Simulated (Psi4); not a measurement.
**PBE0/def2-TZVPD (density fitting, core potential, sweep point 7) run of SnNH2F (SMILES [NH2][Sn][F])**

Aim: a single-point energy of SnNH2F. 

Program for the calculation: Psi4 1.11.

34 further runs of the same task are left out: 34 set aside as unsound or not needed.

### Step 1. The molecule

SnNH2F has 5 atoms, charge 0, and is taken as a singlet. SMILES: `[NH2][Sn][F]`. Geometry: relaxed at PBE0-D4/def2-TZVP. This is one conformer, not always the lowest.

Bond lengths: N1–Sn2 2.003 Å, Sn2–F3 1.951 Å, N1–H4 1.008 Å, N1–H5 1.010 Å. Angles: N1–Sn2–F3 92.0°, Sn2–N1–H4 126.2°, Sn2–N1–H5 121.8°, H4–N1–H5 112.0°.

### Step 2. The energy at PBE0/def2-TZVPD (density fitting, core potential, sweep point 7)

run.py

```python
import psi4

psi4.set_memory('1600 MB')
psi4.set_num_threads(1)
psi4.set_output_file('fh2nsn.out', False)

molecule = psi4.geometry("""
0 1
N     -0.302900     0.495500    -0.393300
Sn     0.338900    -0.053700     1.423200
F      0.966900    -1.775900     0.754300
H     -0.746800     1.369300    -0.629100
H     -0.206200    -0.108900    -1.196600
symmetry c1
""")

psi4.set_options({
    'basis': 'def2-TZVPD',
    'reference': 'rks',
    'puream': True,
    'scf_type': 'df',
    'dft_radial_points': 99,
    'dft_spherical_points': 590,
    'd_convergence': 1e-10,
    'e_convergence': 1e-10,
})

E = psi4.energy('PBE0')
print('E =', round(E, 9))
```

Command:

```
python run.py
```

fh2nsn.out:

```text
Psi4 1.11 release

   => Loading Basis Set <=

    Name: DEF2-TZVPD
    Role: ORBITAL
    Keyword: BASIS

    !!!  WARNING: ECP capability is in beta. Please check occupations closely.  !!!

         ---------------------------------------------------------
                                   SCF
                              RKS Reference
                        1 Threads,   1525 MiB Core
         ---------------------------------------------------------

  ==> Geometry <==

    Molecular point group: c1
    Full point group: C1

    Geometry (in Angstrom), charge = 0, multiplicity = 1:

       Center              X                  Y                   Z               Mass
    ------------   -----------------  -----------------  -----------------  -----------------
         N           -0.650193163314     0.701860476768    -1.539883289532    14.003074004430
         SN          -0.008393163314     0.152660476768     0.276616710468   119.902201630000
         F            0.619606836686    -1.569539523232    -0.392283289532    18.998403162730
         H           -1.094093163314     1.575660476768    -1.775683289532     1.007825032230
         H           -0.553493163314     0.097460476768    -2.343183289532     1.007825032230

  Running in c1 symmetry.

  Rotational constants: A =      0.31349  B =      0.22786  C =      0.13195 [cm^-1]
  Rotational constants: A =   9398.24767  B =   6831.00097  C =   3955.78627 [MHz]
  Nuclear repulsion =  125.308124882580273

  Charge       = 0
  Multiplicity = 1
  Electrons    = 40
  Nalpha       = 20
  Nbeta        = 20

  ==> Algorithm <==

  SCF Algorithm Type is DF.
  DIIS enabled.
  MOM disabled.
  Fractional occupation disabled.
  Guess Type is SAD.
  Energy threshold   = 1.00e-10
  Density threshold  = 1.00e-10
  Integral threshold = 1.00e-12

  ==> Primary Basis <==

  Basis Set: DEF2-TZVPD
    Blend: DEF2-TZVPD
    Number of shells: 55
    Number of basis functions: 151
    Number of Cartesian functions: 173
    Spherical Harmonics?: true
    Max angular momentum: 3

  Core potential: DEF2-TZVPD
    Number of shells: 4
    Number of ECP primitives: 18
    Number of ECP core electrons: 28
    Max angular momentum: 3

  ==> DFT Potential <==

   => LibXC <=

    Version 7.1.2

   => Composite Functional: PBE0 <=

    PBE0 Hyb-GGA Exchange-Correlation Functional

    Deriv               =              1
    GGA                 =           TRUE
    Meta                =          FALSE

    Exchange Hybrid     =           TRUE
    MP2 Hybrid          =          FALSE

   => Exchange Functionals <=

    0.7500   Perdew, Burke & Ernzerhof

   => Exact (HF) Exchange <=

    0.2500               HF

   => Correlation Functionals <=

    1.0000   Perdew, Burke & Ernzerhof

   => LibXC Density Thresholds  <==

    XC_HYB_GGA_XC_PBEH:  1.00E-15

   => Molecular Quadrature <=

    Radial Scheme          =       TREUTLER
    Pruning Scheme         =           NONE
    Nuclear Scheme         =       TREUTLER

    Blocking Scheme        =         OCTREE
    BS radius alpha        =              1
    Pruning alpha          =              1
    Radial Points          =             99
    Spherical Points       =            590
    Total Points           =         281513
    Total Blocks           =           2132
    Max Points             =            256
    Max Functions          =            148
    Weights Tolerance      =       1.00E-15

   => Loading Basis Set <=

    Name: (DEF2-TZVPD AUX)
    Role: JKFIT
    Keyword: DF_BASIS_SCF

  ==> Integral Setup <==

  DFHelper Memory: AOs need 0.076 GiB; user supplied 0.130 GiB.
  SCF_SUBTYPE=INCORE selected. In-core MEM_DF algorithm will be used.
  Using in-core AOs.

  ==> MemDFJK: Density-Fitted J/K Matrices <==

    J tasked:                   Yes
    K tasked:                   Yes
    wK tasked:                   No
    Memory [MiB]:               133
    Algorithm:                 Core
    Schwarz Cutoff:           1E-12
    Mask sparsity (%):       1.0350
    Fitting Condition:        1E-10

   => Auxiliary Basis Set <=

  Basis Set: (DEF2-TZVPD AUX)
    Blend: DEF2-UNIVERSAL-JKFIT
    Number of shells: 108
    Number of basis functions: 408
    Number of Cartesian functions: 535
    Spherical Harmonics?: true
    Max angular momentum: 5

  Cached 100.0% of DFT collocation blocks in 0.987 [GiB].

  Minimum eigenvalue in the overlap matrix is 1.8136805214E-04.
  Reciprocal condition number of the overlap matrix is 2.2073347094E-05.
    Using symmetric orthogonalization.

  ==> Pre-Iterations <==

  SCF Guess: Superposition of Atomic Densities via on-the-fly atomic UHF (no occupation information).

   -------------------------
    Irrep   Nso     Nmo
   -------------------------
     A        151     151
   -------------------------
    Total     151     151
   -------------------------

  ==> Iterations <==

                           Total Energy        Delta E     RMS |[F,P]|

   @DF-RKS iter SAD:  -368.44875630853471   -3.68449e+02   0.00000e+00
   @DF-RKS iter   1:  -369.55554026225786   -1.10678e+00   7.58528e-03 DIIS/ADIIS
   @DF-RKS iter   2:  -368.10161431234627    1.45393e+00   1.24497e-02 DIIS/ADIIS
   @DF-RKS iter   3:  -370.01404078417397   -1.91243e+00   2.45214e-03 DIIS/ADIIS
   @DF-RKS iter   4:  -370.07649212794649   -6.24513e-02   8.32017e-04 DIIS/ADIIS
   @DF-RKS iter   5:  -370.07949143636421   -2.99931e-03   5.05375e-04 DIIS/ADIIS
   @DF-RKS iter   6:  -370.08130045262959   -1.80902e-03   1.17439e-04 DIIS/ADIIS
   @DF-RKS iter   7:  -370.08142409905219   -1.23646e-04   2.74615e-05 DIIS
   @DF-RKS iter   8:  -370.08143166826750   -7.56922e-06   4.31831e-06 DIIS
   @DF-RKS iter   9:  -370.08143183092238   -1.62655e-07   1.07640e-06 DIIS
   @DF-RKS iter  10:  -370.08143184449239   -1.35700e-08   1.17588e-07 DIIS
   @DF-RKS iter  11:  -370.08143184462637   -1.33980e-10   7.92088e-08 DIIS
   @DF-RKS iter  12:  -370.08143184468264   -5.62750e-11   3.01254e-08 DIIS
   @DF-RKS iter  13:  -370.08143184469401   -1.13687e-11   2.39805e-09 DIIS
   @DF-RKS iter  14:  -370.08143184469321    7.95808e-13   6.11774e-10 DIIS
   @DF-RKS iter  15:  -370.08143184469458   -1.36424e-12   1.07777e-10 DIIS
   @DF-RKS iter  16:  -370.08143184469333    1.25056e-12   6.01225e-11 DIIS
  Energy and wave function converged.

  ==> Post-Iterations <==

   Electrons on quadrature grid:
      Ntotal   =   40.0000039940 ; deviation = 3.994e-06

    Orbital Energies [Eh]
    ---------------------

    Doubly Occupied:

       1A    -24.697232     2A    -14.370190     3A     -5.148164
       4A     -3.485831     5A     -3.479607     6A     -3.474804
       7A     -1.144613     8A     -1.050798     9A     -1.047637
      10A     -1.043288    11A     -1.038498    12A     -1.029110
      13A     -0.851164    14A     -0.507301    15A     -0.497140
      16A     -0.401741    17A     -0.381944    18A     -0.374422
      19A     -0.284978    20A     -0.281143

    Virtual:

      21A     -0.071758    22A     -0.019283    23A      0.006023
      24A      0.023897    25A      0.062769    26A      0.071886
      27A      0.080699    28A      0.086056    29A      0.090467
      30A      0.108773    31A      0.110628    32A      0.139663
      33A      0.141451    34A      0.158010    35A      0.171962
      36A      0.194119    37A      0.202320    38A      0.208495
      39A      0.211946    40A      0.213276    41A      0.239347
      42A      0.273733    43A      0.289653    44A      0.295792
      45A      0.310460    46A      0.310874    47A      0.324365
      48A      0.348591    49A      0.368521    50A      0.381872
      51A      0.404317    52A      0.437568    53A      0.450814
      54A      0.457683    55A      0.461240    56A      0.532546
      57A      0.585708    58A      0.604436    59A      0.624970
      60A      0.629605    61A      0.640894    62A      0.650978
      63A      0.681446    64A      0.720636    65A      0.758449
      66A      0.779965    67A      0.791350    68A      0.813299
      69A      0.832354    70A      0.875161    71A      0.877627
      72A      0.899575    73A      0.919826    74A      0.989950
      75A      1.016198    76A      1.024589    77A      1.079922
      78A      1.086573    79A      1.135893    80A      1.143165
      81A      1.175930    82A      1.179239    83A      1.195691
      84A      1.225300    85A      1.271528    86A      1.315433
      87A      1.429498    88A      1.436072    89A      1.452536
      90A      1.491212    91A      1.731346    92A      1.911377
      93A      1.929495    94A      1.992761    95A      2.215502
      96A      2.284842    97A      2.297265    98A      2.303071
      99A      2.331929   100A      2.337631   101A      2.357739
     102A      2.362261   103A      2.363579   104A      2.388830
     105A      2.401206   106A      2.457549   107A      2.519868
     108A      2.577010   109A      2.621024   110A      2.697002
     111A      2.736376   112A      2.764168   113A      2.927493
     114A      3.145623   115A      3.373934   116A      3.443084
     117A      3.522460   118A      3.617537   119A      3.782034
     120A      4.022592   121A      4.226496   122A      4.273391
     123A      4.273458   124A      4.303494   125A      4.453212
     126A      4.778314   127A      4.797019   128A      4.856764
     129A      4.979058   130A      5.121518   131A      5.366081
     132A      5.819590   133A      6.945931   134A      6.950203
     135A      6.950398   136A      6.954622   137A      6.991912
     138A      7.005090   139A      7.073981   140A      8.536084
     141A      8.555728   142A      8.573153   143A      8.627590
     144A      8.787816   145A     32.094292   146A     36.459406
     147A     36.795012   148A     37.074778   149A     37.182044
     150A     57.207163   151A    113.689150

    Final Occupation by Irrep:
              A
    DOCC [    20 ]
    NA   [    20 ]
    NB   [    20 ]

  @DF-RKS Final Energy:  -370.08143184469333

   => Energetics <=

    Nuclear Repulsion Energy =            125.3081248825802732
    One-Electron Energy =                -842.2375183528373555
    Two-Electron Energy =                 374.3045208830777142
    DFT Exchange-Correlation Energy =     -27.4565592575139696
    Empirical Dispersion Energy =           0.0000000000000000
    VV10 Nonlocal Energy =                  0.0000000000000000
    Total Energy =                       -370.0814318446933271

Computation Completed

Properties will be evaluated at   0.000000,   0.000000,   0.000000 [a0]

Properties computed using the SCF density matrix

 Multipole Moments:

 ------------------------------------------------------------------------------------
     Multipole            Electronic (a.u.)      Nuclear  (a.u.)        Total (a.u.)
 ------------------------------------------------------------------------------------

 L = 1.  Multiply by 2.5417464519 to convert [e a0] to [Debye]
 Dipole X            :          1.0852718           -1.5252481           -0.4399763
 Dipole Y            :          8.9548829           -7.9012868            1.0535961
 Dipole Z            :         23.4781286          -23.3249492            0.1531793
 Magnitude           :                                                    1.1520016

 ------------------------------------------------------------------------------------

	total time  =         42 seconds =       0.70 minutes
```

On the terminal:

```text
E = -370.081431845
```

It took 45 s on 1 thread of Intel Xeon at 2.50GHz (Skylake/Cascade Lake), shared host; peak memory 1.3 GiB.

### Step 3. What came out

At PBE0/def2-TZVPD (density fitting, core potential, sweep point 7):

```
     quantity          value
 total energy  -370.08143 Eh
dipole moment         2.93 D
  HOMO energy       -7.65 eV
  LUMO energy       -1.95 eV
HOMO–LUMO gap        5.70 eV
```
